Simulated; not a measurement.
This script drives the program through its Python package.

Script `ch7albno.py`:
```python
# -*- coding: utf-8 -*-
'''Cost of removing each kind of hydrogen from CH7AlBNO, fragments frozen.'''

import dft as az

BASIS = 'def2-SVPD'
XC = 'cam_b3lyp'


def total_energy(molecule, charge=0, unpaired=0):
    calc = molecule.calculation().basis(gaussian=BASIS).functional(XC)
    if charge:
        calc = calc.charge(charge)
    if unpaired:
        calc = calc.spin('collinear', total=unpaired)
    report = calc.run(threads=1).report
    if report['published_state_doubts']:
        print('  doubts:', report['published_state_doubts'])
    return report['free_energy_ev']

GEOMETRY = '''
B    -1.71100    1.19830    0.72830
Al   -0.44950   -0.01410   -0.26290
N    -0.56640   -0.19340   -2.17520
C     1.00340   -1.01100    0.77400
O     1.75360   -0.14530    1.46890
H    -1.69900    1.37550    1.88890
H    -2.54190    1.84770    0.10640
H     0.29000   -0.80790   -2.44630
H    -0.32200    0.76290   -2.52200
H     1.53470   -1.65550    0.11500
H     0.39190   -1.68070    1.51830
H     2.39320    0.26840    0.84060
'''

def without(molecule, index):
    rest = az.Crystal.molecule()
    for i, site in enumerate(molecule.cartesian_sites):
        if i != index:
            rest = rest.atom(site.symbol, site.position_ang)
    return rest

system = az.Crystal.molecule()
for line in GEOMETRY.strip().splitlines():
    symbol, *xyz = line.split()
    system = system.atom(symbol, [float(v) for v in xyz])

whole = total_energy(system, 0)
hydrogen = total_energy(az.Crystal.molecule().atom('H', (0, 0, 0)), 0, 1)
print(f'E(molecule) = {whole:.5f} eV, E(H) = {hydrogen:.5f} eV')
for index in [6, 8, 10]:
    radical = total_energy(without(system, index), 0, 1)
    print(f'H{index}: homolysis {96.485332 * (radical + hydrogen - whole):.1f} kJ/mol')
```

It is started by `python ch7albno.py`. How long does it take on 1 thread of Arm Neoverse V2 (shared host), and how much memory does it need?

It took about 90 s, with a peak of 0.8 GiB, for 5 runs of the engine.

`python ch7albno.py` gives:
```text
E(molecule) = -11951.38696 eV, E(H) = -13.54842 eV
H6: homolysis 435.6 kJ/mol
H8: homolysis 483.3 kJ/mol
H10: homolysis 416.9 kJ/mol
```

Total energies depend on the basis set; only differences at equal settings carry meaning. The geometry is a force-field or estimated start, not a minimum of this method, and the basis set is short of its limit. All parts are taken at fixed geometry, without zero-point energy.
